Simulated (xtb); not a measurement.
# CH8AlBSi (SMILES CB[SiH2][AlH2]) at GFN0-xTB

Aim: the energy change on altering one bond length of CH8AlBSi at GFN0-xTB, from 2 runs. 

Program for the calculation: xtb 6.7.1.

17 further runs of the same task are left out: 17 set aside as unsound or not needed.

## Step 1: The molecule

CH8AlBSi has 12 atoms, charge 0, and is taken as a singlet. As SMILES, `CB[SiH2][AlH2]`. The shape is that of a PBE0-D4/def2-TZVP optimisation. This is one conformer, not always the lowest.

Bond lengths: C1–B2 1.555 Å, B2–Si3 1.992 Å, Si3–Al4 2.463 Å, C1–H5 1.094 Å, C1–H6 1.091 Å, C1–H7 1.103 Å, B2–H8 1.202 Å, Si3–H9 1.494 Å, Si3–H10 1.491 Å, Al4–H11 1.589 Å, Al4–H12 1.590 Å. Some angles: C1–B2–Si3 123.5°, B2–Si3–Al4 101.8°, C1–B2–H8 118.5°, Si3–B2–H8 118.0°, B2–C1–H5 113.2°, B2–C1–H6 116.2°, B2–C1–H7 104.8°, B2–Si3–H9 113.6°, B2–Si3–H10 115.0°, Al4–Si3–H9 107.4°.

## Step 2: Energy and forces at GFN0-xTB

File xcontrol:

```
$chrg 0
$spin 0
$end
```

File mol.xyz:

```xyz
12
CH8AlBSi
C     -1.08980     1.68130     0.15230
B     -0.05860     0.75200     0.85380
Si     1.34330    -0.27040    -0.12450
Al     0.17680    -2.38360    -0.61390
H     -2.10160     1.58780     0.55870
H     -1.12200     1.63040    -0.93710
H     -0.77280     2.70390     0.41600
H     -0.14480     0.59430     2.04180
H      1.72550     0.34140    -1.43290
H      2.57650    -0.55970     0.66180
H      0.40090    -3.67930     0.27840
H     -0.85650    -2.45300    -1.82040
```

Started as:

```bash
$ xtb --grad --input xcontrol --gfn 0 -- mol.xyz > run.log
```

Log, shortened:

```text
* xtb version 6.7.1
[...]
          :  # basis functions                  44          :
[...]
          :  # electrons                        22          :
[...]
 Zeroth order Hamiltonian       ...        0 min,  0.000 sec (  9.945%)
[...]
         ::                     SUMMARY                     ::
         :::::::::::::::::::::::::::::::::::::::::::::::::::::
         :: total energy             -11.031930004689 Eh    ::
         :: gradient norm              0.043982365635 Eh/a0 ::
         :: HOMO-LUMO gap              1.933426939170 eV    ::
         ::.................................................::
         :: H0 energy                -11.087040888361 Eh    ::
         :: repulsion energy           0.124523762610 Eh    ::
         :: electrostat energy        -0.054297645322 Eh    ::
         :: -> Gsolv                   0.000000000000 Eh    ::
         ::    -> Gsasa                0.000000000000 Eh    ::
         ::    -> Gshift               0.000000000000 Eh    ::
         :: dispersion energy         -0.002730175137 Eh    ::
         :: short-range corr.         -0.012385058480 Eh    ::
         :: add. restraining           0.000000000000 Eh    ::
         :: total charge              -0.000000000000 e     ::
         :::::::::::::::::::::::::::::::::::::::::::::::::::::
[...]
        11        2.0000           -0.3624390              -9.8625 (HOMO)
        12                         -0.2913869              -7.9290 (LUMO)
[...]
     #   Z          covCN         q      C6AA      α(0)
     1   6 C        3.673    -0.356    31.681     8.157
     2   5 B        2.757    -0.167    41.980    10.569
     3  14 Si       3.633     0.378   142.065    22.066
     4  13 Al       2.625     0.222   142.918    23.332
     5   1 H        0.924     0.103     1.756     2.072
     6   1 H        0.924     0.096     1.825     2.113
     7   1 H        0.923     0.106     1.735     2.060
     8   1 H        0.926     0.045     2.378     2.412
     9   1 H        0.908    -0.120     6.336     3.938
    10   1 H        0.910    -0.126     6.556     4.005
    11   1 H        0.870    -0.092     5.303     3.606
    12   1 H        0.870    -0.089     5.214     3.576
[...]
     #   Z sym  total        # sym  WBO       # sym  WBO       # sym  WBO
 ---------------------------------------------------------------------------
     1   6 C    3.887 --     6 H    0.975     5 H    0.971     2 B    0.957
                             7 H    0.956
     2   5 B    2.895 --     1 C    0.957     3 Si   0.935     8 H    0.839
     3  14 Si   3.802 --     4 Al   1.036     2 B    0.935    10 H    0.834
                             9 H    0.830
     4  13 Al   2.961 --     3 Si   1.036    12 H    0.859    11 H    0.858
     5   1 H    0.986 --     1 C    0.971
     6   1 H    0.987 --     1 C    0.975
     7   1 H    0.985 --     1 C    0.956
     8   1 H    0.894 --     2 B    0.839
     9   1 H    0.917 --     3 Si   0.830
    10   1 H    0.918 --     3 Si   0.834
    11   1 H    0.898 --     4 Al   0.858
[...]
          | TOTAL ENERGY              -11.031930004689 Eh   |
          | GRADIENT NORM               0.043982365635 Eh/α |
          | HOMO-LUMO GAP               1.933426939170 eV   |
           -------------------------------------------------
[...]
```

Standard error:

```text
normal termination of xtb
```

It took 0.026 s on 1 thread of Intel Xeon 6975P-C (Granite Rapids), shared host.

## Step 3: The distorted shape at the same level

File coord:

```
$coord angs
    -1.2444550     1.8206720     0.0470920  C
    -0.0586000     0.7520000     0.8538000  B
     1.3433000    -0.2704000    -0.1245000  Si
     0.1768000    -2.3836000    -0.6139000  Al
    -2.2562550     1.7271720     0.4534920  H
    -1.2766550     1.7697720    -1.0423080  H
    -0.9274550     2.8432720     0.3107920  H
    -0.1448000     0.5943000     2.0418000  H
     1.7255000     0.3414000    -1.4329000  H
     2.5765000    -0.5597000     0.6618000  H
     0.4009000    -3.6793000     0.2784000  H
    -0.8565000    -2.4530000    -1.8204000  H
$end
```

Started as:

```bash
$ xtb coord --gfn 0 --json --grad -P 1 | tee run.log
```

Log, shortened:

```text
* xtb version 6.7.1
[...]
          :  # basis functions                  44          :
[...]
          :  # electrons                        22          :
[...]
 Zeroth order Hamiltonian       ...        0 min,  0.000 sec (  9.962%)
[...]
         ::                     SUMMARY                     ::
         :::::::::::::::::::::::::::::::::::::::::::::::::::::
         :: total energy             -11.011429938577 Eh    ::
         :: gradient norm              0.087997499317 Eh/a0 ::
         :: HOMO-LUMO gap              1.871241092553 eV    ::
         ::.................................................::
         :: H0 energy                -11.058266210045 Eh    ::
         :: repulsion energy           0.111880570407 Eh    ::
         :: electrostat energy        -0.054514564024 Eh    ::
         :: -> Gsolv                   0.000000000000 Eh    ::
         ::    -> Gsasa                0.000000000000 Eh    ::
         ::    -> Gshift               0.000000000000 Eh    ::
         :: dispersion energy         -0.002689110338 Eh    ::
         :: short-range corr.         -0.007840624577 Eh    ::
         :: add. restraining           0.000000000000 Eh    ::
         :: total charge               0.000000000000 e     ::
         :::::::::::::::::::::::::::::::::::::::::::::::::::::
[...]
        11        2.0000           -0.3642955              -9.9130 (HOMO)
        12                         -0.2955286              -8.0417 (LUMO)
[...]
          | TOTAL ENERGY              -11.011429938577 Eh   |
          | GRADIENT NORM               0.087997499317 Eh/α |
          | HOMO-LUMO GAP               1.871241092553 eV   |
           -------------------------------------------------
[...]
```

Standard error:

```text
normal termination of xtb
```

It took 0.025 s on 1 thread of Intel Xeon 6975P-C (Granite Rapids), shared host.

## Step 4: Summary of results

At GFN0-xTB:

| quantity | value |
| --- | --- |
| first shape: total energy | -11.03193 Eh |
| first shape: dipole moment | 3.01 D |
| first shape: HOMO energy | -9.86 eV |
| first shape: LUMO energy | -7.93 eV |
| first shape: HOMO–LUMO gap | 1.93 eV |
| first shape: dispersion energy | -7.17 kJ/mol |
| first shape: largest force on an atom | 1.284 eV/Å |
| first shape: mean polarisability (D4 model) | 87.9 bohr³ |
| distorted shape: total energy | -11.01143 Eh |
| distorted shape: dipole moment | 2.37 D |
| distorted shape: HOMO energy | -9.91 eV |
| distorted shape: LUMO energy | -8.04 eV |
| distorted shape: HOMO–LUMO gap | 1.87 eV |
| distorted shape: dispersion energy | -7.06 kJ/mol |
| distorted shape: largest force on an atom | 2.877 eV/Å |
| distorted shape: mean polarisability (D4 model) | 88.1 bohr³ |
| energy change with the C1–B2 bond stretched from 1.555 to 1.789 Å | 0.558 eV |

What this shows: With the C1–B2 bond stretched from 1.555 to 1.789 Å the energy rises by 0.56 eV (12.9 kcal/mol). The first shape isn't relaxed at this level, so the change isn't measured from a minimum. The largest force (first shape) is 1.28 eV/Å: the shape isn't a stationary point for this species at this level.
